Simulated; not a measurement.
# BAsH5NO: geometry optimisation

Computed with an electronic-structure code. Level: RKS PBE-D4/def2-SVP.

### 1 Where the work starts


Atoms are counted from 1 here; the program's logs count them from 0.

Bond lengths: B1–As2 2.084 Å, B1–O4 1.533 Å, B1–H5 1.221 Å, B1–H6 1.222 Å, As2–N3 1.798 Å, N3–H7 1.023 Å, N3–H8 1.025 Å, O4–H9 0.977 Å. Angles: As2–B1–O4 72.4°, As2–B1–H5 113.4°, As2–B1–H6 114.9°, O4–B1–H5 112.2°, O4–B1–H6 115.1°, H5–B1–H6 119.8°, B1–As2–N3 100.4°, As2–N3–H7 121.6°, As2–N3–H8 120.7°, H7–N3–H8 114.2°, B1–O4–H9 110.0°.

As a file:

```xyz
9
AsBH5NO
B    -0.7346    0.8150   -0.5262
As    0.9118    0.4992    0.7122
N     1.5187   -1.0604    0.0545
O    -1.2311    0.0880    0.7289
H    -0.7443    0.0945   -1.5120
H    -1.0892    1.9808   -0.6234
H     1.8902   -1.7918    0.6655
H     1.2079   -1.3975   -0.8618
H    -1.6409    0.7260    1.3453
```

### 2 Relaxation

File input.yaml:

```yaml
crystal:
  periodic: [false, false, false]
  atoms:
    - { symbol: B, position_ang: [-0.734619, 0.815045, -0.526195] }
    - { symbol: As, position_ang: [0.911842, 0.499183, 0.712164] }
    - { symbol: "N", position_ang: [1.518666, -1.060448, 0.054451] }
    - { symbol: O, position_ang: [-1.231129, 0.087996, 0.728924] }
    - { symbol: H, position_ang: [-0.744263, 0.094531, -1.512032] }
    - { symbol: H, position_ang: [-1.08918, 1.980774, -0.623365] }
    - { symbol: H, position_ang: [1.890195, -1.791833, 0.665543] }
    - { symbol: H, position_ang: [1.207916, -1.397521, -0.861785] }
    - { symbol: H, position_ang: [-1.640929, 0.725974, 1.345296] }
basis:
  gaussian: { orbitals: def2-SVP }
hamiltonian:
  xc: pbe
  dispersion: d4
output:
  forces: true
relax:
  f_tol: 0.003
  max_steps: 120
```

On the command line:

```
dft run input.yaml --threads 1 --pin off --max-ram 2560MiB --backend cpu --events-out ev --progress --plain --runs-dir out
```

**Question.** How long does this run take on 1 thread of Arm Neoverse V2, shared host, and how much memory does it need?

About 15 s, with a peak of 0.15 GiB.
